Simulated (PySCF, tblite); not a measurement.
**C4H16BNSi2: geometry, infrared bands and NMR shifts**

Aim: predict the infrared bands and NMR shifts of C4H16BNSi2 (`CB[Si@H](N)C[SiH2]CC`).

Computed with tblite 0.8.0 and PySCF 2.14.0, with density-fitted response routines of our own, on a single molecule in the gas phase. Atoms count from 0, in the outputs and in this text.

**1. The molecule as given**

24 atoms, charge 0, multiplicity 1; geometry from: force field or distance geometry start.

Bonds of the start (Å): C0–B1 1.57, B1–Si2 1.95, Si2–N3 1.81, Si2–C4 1.85, C4–Si5 1.86, Si5–C6 1.86, C6–C7 1.53, C0–H8 1.10, C0–H9 1.10, C0–H10 1.12, B1–H11 1.20, Si2–H12 1.47, N3–H13 1.02, N3–H14 1.02, C4–H15 1.10, C4–H16 1.11, Si5–H17 1.47, Si5–H18 1.47, C6–H19 1.10, C6–H20 1.09, C7–H21 1.11, C7–H22 1.11, C7–H23 1.10.

**2. Relaxing the molecule with GFN2-xTB**

The job: settings as JSON, then the geometry in Å.

```
{"job": {"kind": "relax", "xc": "GFN2-xTB", "basis": "xTB"}, "charge": 0, "multiplicity": 1}
C     -4.059400    -0.381400     0.945100
B     -2.527500    -0.450300     1.288100
Si    -1.301100     0.511800     0.118500
N     -2.171000     0.660900    -1.457900
C      0.209100    -0.498400    -0.207800
Si     1.603800     0.489000    -0.935500
C      3.175000    -0.442000    -0.585500
C      3.675000    -0.009100     0.791200
H     -4.332500     0.686600     0.899800
H     -4.271600    -0.879500    -0.014200
H     -4.643900    -0.862400     1.774200
H     -2.100900    -1.211300     2.107800
H     -1.009000     1.823700     0.702500
H     -2.471600     1.621900    -1.641500
H     -1.632800     0.245900    -2.223500
H      0.478500    -1.057400     0.701000
H     -0.064400    -1.241100    -0.987800
H      1.430800     0.659300    -2.389700
H      1.729800     1.833200    -0.356500
H      2.950200    -1.520400    -0.514900
H      3.941700    -0.299700    -1.351200
H      3.671500     1.101600     0.772700
H      3.015000    -0.397500     1.592000
H      4.693800    -0.363600     0.980600
```

Started as:

```
$ OMP_NUM_THREADS=1 python probes_run.py task.json out
```

This one command runs all jobs of the session in turn.

Log:

```text
step      E/eV     max force
  0    -660.76166    2.221
  1    -660.95785    0.796
  2    -661.04642    0.527
  3    -661.08395    0.555
  4    -661.11967    0.383
  5    -661.13956    0.351
  6    -661.15776    0.295
  7    -661.17333    0.400
  8    -661.18805    0.350
  9    -661.20007    0.212
 10    -661.20936    0.223
 11    -661.21667    0.186
 12    -661.22283    0.159
 13    -661.22835    0.157
 14    -661.23392    0.177
 15    -661.23995    0.200
 16    -661.24713    0.210
 17    -661.25594    0.281
 18    -661.26562    0.281
 19    -661.27430    0.184
 20    -661.28067    0.143
 21    -661.28571    0.165
 22    -661.29107    0.207
 23    -661.29649    0.176
 24    -661.30106    0.149
 25    -661.30481    0.134
 26    -661.30850    0.153
 27    -661.31261    0.174
 28    -661.31642    0.138
 29    -661.31895    0.114
 30    -661.32088    0.145
 31    -661.32296    0.143
 32    -661.32537    0.143
 33    -661.32807    0.147
 34    -661.33010    0.110
 35    -661.33299    0.111
 36    -661.33660    0.163
 37    -661.33990    0.158
 38    -661.34288    0.127
 39    -661.34581    0.124
 40    -661.34770    0.253
 41    -661.35056    0.158
 42    -661.35229    0.129
 43    -661.35380    0.084
 44    -661.35532    0.082
 45    -661.35788    0.104
 46    -661.35993    0.073
 47    -661.36123    0.110
 48    -661.36244    0.100
 49    -661.36383    0.131
 50    -661.36508    0.092
 51    -661.36621    0.079
 52    -661.36669    0.084
 53    -661.36769    0.079
 54    -661.36836    0.069
 55    -661.36897    0.059
 56    -661.36938    0.063
 57    -661.36976    0.050
 58    -661.37010    0.051
 59    -661.37044    0.044
 60    -661.37079    0.051
 61    -661.37116    0.053
 62    -661.37151    0.045
 63    -661.37183    0.042
 64    -661.37212    0.060
 65    -661.37239    0.050
 66    -661.37266    0.043
 67    -661.37295    0.040
 68    -661.37332    0.038
 69    -661.37372    0.058
 70    -661.37416    0.055
 71    -661.37462    0.050
 72    -661.37513    0.050
 73    -661.37562    0.048
 74    -661.37603    0.060
 75    -661.37638    0.050
 76    -661.37675    0.043
 77    -661.37714    0.042
 78    -661.37751    0.042
 79    -661.37782    0.046
 80    -661.37810    0.049
 81    -661.37845    0.054
 82    -661.37885    0.050
 83    -661.37918    0.036
 84    -661.37941    0.033
 85    -661.37963    0.037
 86    -661.37987    0.041
 87    -661.38018    0.040
 88    -661.38054    0.035
 89    -661.38086    0.036
 90    -661.38112    0.033
 91    -661.38136    0.033
 92    -661.38159    0.031
 93    -661.38186    0.035
 94    -661.38216    0.035
 95    -661.38247    0.040
 96    -661.38277    0.033
 97    -661.38311    0.043
 98    -661.38356    0.059
 99    -661.38412    0.051
100    -661.38464    0.044
101    -661.38506    0.038
102    -661.38547    0.041
103    -661.38589    0.058
104    -661.38627    0.039
105    -661.38652    0.033
106    -661.38667    0.032
107    -661.38682    0.038
108    -661.38713    0.049
109    -661.38752    0.046
110    -661.38789    0.030
111    -661.38813    0.031
112    -661.38831    0.025
113    -661.38848    0.025
114    -661.38866    0.025
115    -661.38881    0.019
116    -661.38892    0.020
117    -661.38904    0.022
118    -661.38920    0.031
119    -661.38942    0.033
120    -661.38963    0.024
121    -661.38980    0.020
122    -661.38992    0.021
123    -661.39002    0.021
124    -661.39011    0.021
125    -661.39021    0.020
126    -661.39031    0.017
127    -661.39042    0.018
128    -661.39052    0.017
129    -661.39060    0.019
130    -661.39066    0.018
131    -661.39072    0.020
132    -661.39078    0.017
133    -661.39083    0.017
134    -661.39088    0.018
135    -661.39094    0.018
136    -661.39101    0.022
137    -661.39111    0.023
138    -661.39123    0.027
139    -661.39134    0.030
140    -661.39144    0.024
141    -661.39154    0.022
142    -661.39164    0.023
143    -661.39174    0.022
144    -661.39184    0.022
145    -661.39196    0.026
146    -661.39212    0.031
147    -661.39235    0.038
148    -661.39261    0.043
149    -661.39287    0.047
150    -661.39314    0.049
151    -661.39347    0.041
152    -661.39379    0.032
153    -661.39407    0.036
154    -661.39425    0.041
155    -661.39447    0.028
156    -661.39471    0.030
157    -661.39497    0.037
158    -661.39523    0.035
159    -661.39551    0.032
160    -661.39575    0.029
161    -661.39595    0.026
162    -661.39615    0.036
163    -661.39638    0.034
164    -661.39661    0.041
165    -661.39685    0.033
166    -661.39707    0.042
167    -661.39724    0.028
168    -661.39745    0.026
169    -661.39760    0.027
170    -661.39774    0.021
171    -661.39787    0.024
172    -661.39797    0.019
173    -661.39804    0.018
174    -661.39807    0.016
175    -661.39811    0.014
176    -661.39817    0.016
177    -661.39824    0.020
178    -661.39831    0.018
179    -661.39837    0.017
180    -661.39843    0.016
181    -661.39849    0.017
182    -661.39855    0.019
183    -661.39860    0.018
184    -661.39865    0.016
185    -661.39871    0.015
186    -661.39878    0.016
187    -661.39884    0.017
188    -661.39890    0.016
189    -661.39896    0.016
190    -661.39902    0.017
191    -661.39909    0.018
192    -661.39916    0.019
193    -661.39920    0.013
194    -661.39924    0.015
195    -661.39928    0.016
196    -661.39934    0.017
197    -661.39942    0.020
198    -661.39950    0.017
199    -661.39957    0.017
200    -661.39966    0.020
201    -661.39977    0.021
202    -661.39992    0.023
203    -661.40005    0.018
204    -661.40014    0.016
205    -661.40020    0.016
206    -661.40027    0.016
207    -661.40035    0.014
208    -661.40041    0.019
209    -661.40044    0.012
210    -661.40046    0.009
```

Along the way: (not every step is listed)

```tsv
step	energy from step 0 (eV)	largest force (eV/Å)
0	0.0000	2.2211
1	-0.1962	0.7959
2	-0.2848	0.5266
3	-0.3223	0.5546
4	-0.3580	0.3832
5	-0.3779	0.3513
6	-0.3961	0.2950
7	-0.4117	0.4005
8	-0.4264	0.3505
27	-0.5509	0.1738
46	-0.5983	0.0727
65	-0.6107	0.0495
84	-0.6178	0.0328
103	-0.6242	0.0582
122	-0.6283	0.0209
141	-0.6299	0.0219
160	-0.6341	0.0290
179	-0.6367	0.0170
198	-0.6378	0.0174
205	-0.6385	0.0162
206	-0.6386	0.0158
207	-0.6387	0.0144
208	-0.6387	0.0193
209	-0.6388	0.0118
210	-0.6388	0.0092
```

Distances of close pairs at the start and the end, largest changes first:

```tsv
bond	before (Å)	after (Å)	change (Å)
Si2–N3	1.807	1.736	-0.070
Si2–C4	1.846	1.915	+0.069
Si5–C6	1.860	1.907	+0.047
C4–Si5	1.857	1.893	+0.036
C0–H10	1.123	1.089	-0.034
Si2–H12	1.465	1.493	+0.028
C7–H21	1.111	1.088	-0.023
B1–H11	1.197	1.175	-0.022
```

The final coordinates are the input of the step that follows.

**3. Infrared spectrum with GFN2-xTB**

The job: settings as JSON, then the geometry in Å.

```
{"job": {"kind": "ir", "xc": "GFN2-xTB", "basis": "xTB"}, "charge": 0, "multiplicity": 1}
C     -4.173650    -0.635584     0.742870
B     -2.774768    -0.242984     1.335161
Si    -1.407414     0.659990     0.258361
N     -1.923681     0.737029    -1.397753
C      0.254539    -0.286795     0.171512
Si     1.572629     0.460246    -0.963645
C      3.239551    -0.438591    -0.739385
C      3.845977    -0.242930     0.644803
H     -4.850365     0.196677     0.954185
H     -4.181941    -0.771954    -0.335971
H     -4.627737    -1.511071     1.203907
H     -2.592842    -0.471280     2.473517
H     -1.036374     2.007207     0.784503
H     -2.820694     1.146709    -1.602570
H     -1.255102     1.031866    -2.090938
H      0.648432    -0.355304     1.185595
H      0.058418    -1.312383    -0.142852
H      1.185832     0.327794    -2.378418
H      1.770788     1.888032    -0.672770
H      3.113028    -1.507095    -0.922100
H      3.948281    -0.083096    -1.488705
H      4.027268     0.812539     0.836274
H      3.174371    -0.616478     1.414805
H      4.793720    -0.772780     0.737171
```

Log:

```text
mode    cm-1     km/mol
  1      12.5      0.21
  2      26.5      0.25
  3      45.6      0.12
  4      65.1      0.86
  5      71.3      0.92
  6      94.4      1.53
  7     132.6      0.18
  8     151.6      0.25
  9     167.3      2.22
 10     220.5      2.34
 11     230.4      0.73
 12     244.8     17.83
 13     278.3      0.39
 14     315.9      9.65
 15     445.9     31.63
 16     521.4     20.94
 17     545.2     99.17
 18     587.7     43.21
 19     594.0      2.39
 20     630.6    128.55
 21     637.6     22.88
 22     673.2    133.71
 23     692.4     73.53
 24     713.1     66.39
 25     717.4     76.00
 26     752.4    167.85
 27     769.8     77.47
 28     787.9    209.65
 29     808.1     91.68
 30     835.3    285.61
 31     853.8     60.18
 32     883.8    140.43
 33     979.1     28.09
 34    1015.0     19.63
 35    1020.0     10.53
 36    1025.1      3.37
 37    1080.6     12.17
 38    1137.5     73.63
 39    1140.7    123.60
 40    1247.5      4.73
 41    1295.2      2.38
 42    1375.2     30.57
 43    1418.0      0.14
 44    1454.4      0.46
 45    1472.0      5.20
 46    1493.9      0.63
 47    1497.7      4.09
 48    1512.2      1.22
 49    1516.2      2.07
 50    1530.6     43.81
 51    2002.2    395.26
 52    2174.6    451.24
 53    2199.3    268.76
 54    2604.9    129.74
 55    2966.7     25.14
 56    2967.0     12.86
 57    2969.8     73.46
 58    2980.5     21.81
 59    2983.6     34.41
 60    3003.1     76.04
 61    3017.9     40.92
 62    3024.5     61.05
 63    3031.2     33.57
 64    3033.8     19.07
 65    3472.9      0.31
 66    3506.3      4.21
```

The strongest bands and the atoms that carry them (share of the mass-weighted mode):

```tsv
cm⁻¹	km/mol	atoms
673	133.7	H12 33 %, H17 18 %
752	167.8	H18 15 %, H20 14 %, H17 14 %, H19 12 %
788	209.7	H17 44 %, H18 42 %
835	285.6	H14 23 %, H13 19 %, C4 17 %, Si2 13 %
884	140.4	Si2 27 %, N3 23 %, H11 18 %
2002	395.3	H12 97 %
2175	451.2	H17 89 %
2199	268.8	H18 89 %
```

**4. NMR shieldings: PBE0/pcSseg-1**

The job, as its differences from that of step 3:

```diff
@@ -1,2 +1,2 @@
-{"job": {"kind": "ir", "xc": "GFN2-xTB", "basis": "xTB"}, "charge": 0, "multiplicity": 1}
+{"job": {"kind": "nmr", "xc": "PBE0", "basis": "pcSseg-1"}, "charge": 0, "multiplicity": 1}
 C     -4.173650    -0.635584     0.742870
```

Method: GIAO PBE0/pcSseg-1 NMR shielding, non-relativistic, gas phase.

Log:

```text
coarse grid: 19664 points
cycle   1  E = -819.9174044310  dE =  3.311e-01  |g| = 6.551e-01  |ddm| = 4.194e+00
cycle   2  E = -819.8628051386  dE =  5.460e-02  |g| = 8.111e-01  |ddm| = 1.350e+00
cycle   3  E = -820.0218131618  dE = -1.590e-01  |g| = 6.759e-02  |ddm| = 8.495e-01
cycle   4  E = -820.0227522022  dE = -9.390e-04  |g| = 3.038e-02  |ddm| = 1.036e-01
cycle   5  E = -820.0229614704  dE = -2.093e-04  |g| = 5.994e-03  |ddm| = 3.085e-02
cycle   6  E = -820.0229703376  dE = -8.867e-06  |g| = 1.838e-03  |ddm| = 8.766e-03
final grid: 176840 points
cycle   7  E = -820.0644524627  dE = -4.018e-05  |g| = 1.057e-02  |ddm| = 2.873e-02
cycle   8  E = -820.0644368272  dE =  1.564e-05  |g| = 1.327e-02  |ddm| = 2.042e-02
cycle   9  E = -820.0644806094  dE = -4.378e-05  |g| = 7.018e-04  |ddm| = 1.171e-02
cycle  10  E = -820.0644807186  dE = -1.092e-07  |g| = 2.579e-04  |ddm| = 9.339e-04
cycle  11  E = -820.0644807332  dE = -1.462e-08  |g| = 5.617e-05  |ddm| = 2.751e-04
cycle  12  E = -820.0644807339  dE = -7.199e-10  |g| = 2.010e-05  |ddm| = 8.264e-05
converged SCF energy = -820.0644807339

GIAO shielding tensors (ppm)
atom      isotropic    diamagn.    paramagn.     s11        s22        s33       span
  0 C      166.364     251.245     -84.881    127.687    171.128    200.278     72.591
  1 B      -12.801     199.264    -212.065   -120.127    -52.970    134.695    254.822
  2 Si     382.001     882.090    -500.089    336.519    370.166    439.318    102.799
  3 N      257.902     318.275     -60.373    229.297    250.328    294.081     64.784
  4 C      196.060     262.015     -65.955    183.842    196.743    207.595     23.753
  5 Si     386.185     882.548    -496.364    340.486    390.051    428.017     87.531
  6 C      178.242     253.330     -75.088    174.350    177.969    182.408      8.058
  7 C      175.531     246.549     -71.018    166.463    172.947    187.183     20.720
  8 H       31.189      26.996       4.193     26.076     30.078     37.412     11.336
  9 H       29.257      31.605      -2.348     25.057     29.878     32.836      7.779
 10 H       29.638      27.610       2.028     26.189     27.555     35.169      8.979
 11 H       21.739      32.052     -10.313     10.992     26.331     27.895     16.903
 12 H       26.391      31.103      -4.712     22.923     25.117     31.134      8.210
 13 H       31.669      31.172       0.497     23.943     27.359     43.704     19.761
 14 H       31.550      33.694      -2.144     22.337     30.551     41.762     19.425
 15 H       31.905      35.779      -3.874     25.221     30.739     39.755     14.534
 16 H       31.949      35.886      -3.936     26.809     30.361     38.678     11.869
 17 H       27.325      31.884      -4.559     22.664     27.543     31.769      9.105
 18 H       27.604      31.713      -4.109     23.737     27.026     32.050      8.314
 19 H       31.015      32.533      -1.519     26.822     29.216     37.006     10.184
 20 H       30.880      29.581       1.299     25.580     29.065     37.994     12.414
 21 H       30.749      29.323       1.427     26.404     28.858     36.985     10.581
 22 H       30.582      31.621      -1.039     25.257     30.854     35.635     10.378
 23 H       30.220      26.485       3.735     24.969     27.514     38.176     13.207
```

Wall time 2 min (1 thread of Intel Xeon at 2.50GHz, shared host); peak memory 0.98 GiB.

The references, computed at this level on geometries of the same kind, shield at (ppm): ¹H TMS 31.72, ¹³C TMS 186.9, ²⁹Si TMS 349.2, ¹⁵N NH3 267.7, ¹¹B BF3·OEt2 100.1. Their shielding less the atom's gives the shift. The references are single molecules in the gas phase, so shifts against H2O, NH3, PH3, H3PO4 or CFCl3 are not on the usual liquid scales and can be off by tens of ppm. Atoms listed in one row are averaged.

```tsv
atoms	environment	σ (ppm)	δ (ppm)	δ scaled to CDCl3
C0	methyl carbon bonded to B	166.4	20.6	18.2
C7	methyl carbon	175.5	11.4	9.2
C6	sp3 CH2 bonded to Si	178.2	8.7	6.6
C4	sp3 CH2 bonded to 2 Si	196.1	-9.1	-10.8
H11	hydrogen on a boron bonded to C, Si	21.74	9.98	–
H12	hydrogen on a silicon bonded to C, B, N	26.39	5.33	–
H17	hydrogen on a silicon bonded to 2 C	27.33	4.39	–
H18	hydrogen on a silicon bonded to 2 C	27.60	4.11	–
H8, H9, H10	hydrogen on a methyl carbon bonded to B	30.03	1.69	1.70
H21, H22, H23	hydrogen on a methyl carbon	30.52	1.20	1.24
H20	hydrogen on an sp3 CH2 bonded to Si	30.88	0.84	0.89
H19	hydrogen on an sp3 CH2 bonded to Si	31.01	0.70	0.77
H13, H14	hydrogen on a nitrogen bonded to Si	31.61	0.11	–
H15	hydrogen on an sp3 CH2 bonded to 2 Si	31.91	-0.19	-0.07
H16	hydrogen on an sp3 CH2 bonded to 2 Si	31.95	-0.23	-0.11
B1	boron bonded to C, Si, H	-12.8	112.9	–
Si2	silicon bonded to C, B, N, H	382.0	-32.8	–
Si5	silicon bonded to 2 C, 2 H	386.2	-37.0	–
N3	nitrogen bonded to Si, 2 H	257.9	9.8	–
```

The scaled column applies a straight-line fit of computed shieldings to shifts measured in CDCl3 (root-mean-square error 0.16 ppm for H, 1.9 ppm for C).

Charges from the same density, by scheme (e):

```tsv
atoms	Mulliken	IAO	Hirshfeld	ESP fit
C0	-0.52	-0.56	-0.19	-0.33
B1	-0.07	-0.07	0.11	0.34
Si2	0.79	0.89	0.31	0.45
N3	-0.63	-0.84	-0.32	-0.99
C4	-0.88	-0.82	-0.25	-0.45
Si5	0.65	0.76	0.34	0.40
C6	-0.56	-0.53	-0.16	-0.08
C7	-0.30	-0.41	-0.12	-0.20
```

Mayer bond orders: C0–B1 1.06, B1–Si2 0.96, Si2–N3 1.03, Si2–C4 0.88, C4–Si5 0.91, Si5–C6 0.92, C6–C7 1.05.

**5. What came out**

| quantity | value |
| --- | --- |
| strongest single infrared mode (GFN2-xTB) | 2175 cm⁻¹, 451 km/mol |
| zero-point energy (GFN2-xTB) | 119.6 kcal/mol |
| ¹³C shifts against TMS (PBE0/pcSseg-1) | 20.6, 11.4, 8.7, -9.1 ppm |
| ¹H shifts against TMS (PBE0/pcSseg-1, means over atoms taken as alike) | 9.98, 5.33, 4.39, 4.11, 1.69, 1.20, 0.84, 0.70, 0.11, -0.19, -0.23 ppm |
| ¹¹B shifts against BF3·OEt2 (PBE0/pcSseg-1) | 112.9 ppm |
| ²⁹Si shifts against TMS (PBE0/pcSseg-1) | -32.8, -37.0 ppm |
| ¹⁵N shifts against NH3 (PBE0/pcSseg-1) | 9.8 ppm |

What this shows: The optimisation took 210 steps and gained 0.639 eV; among the close pairs (by a distance rule), Si2–N3 changed most, from 1.807 to 1.736 Å. All 66 modes are real, so the xTB geometry is a minimum. The strongest single mode, at 2175 cm⁻¹, moves mainly H17. GFN2-xTB is a fitted tight-binding method: band positions and strengths are rough. Its intensities can rank the bands wrongly. At PBE0/pcSseg-1: The widest tensor belongs to B1: span 255 ppm, with a paramagnetic part of -212 ppm.
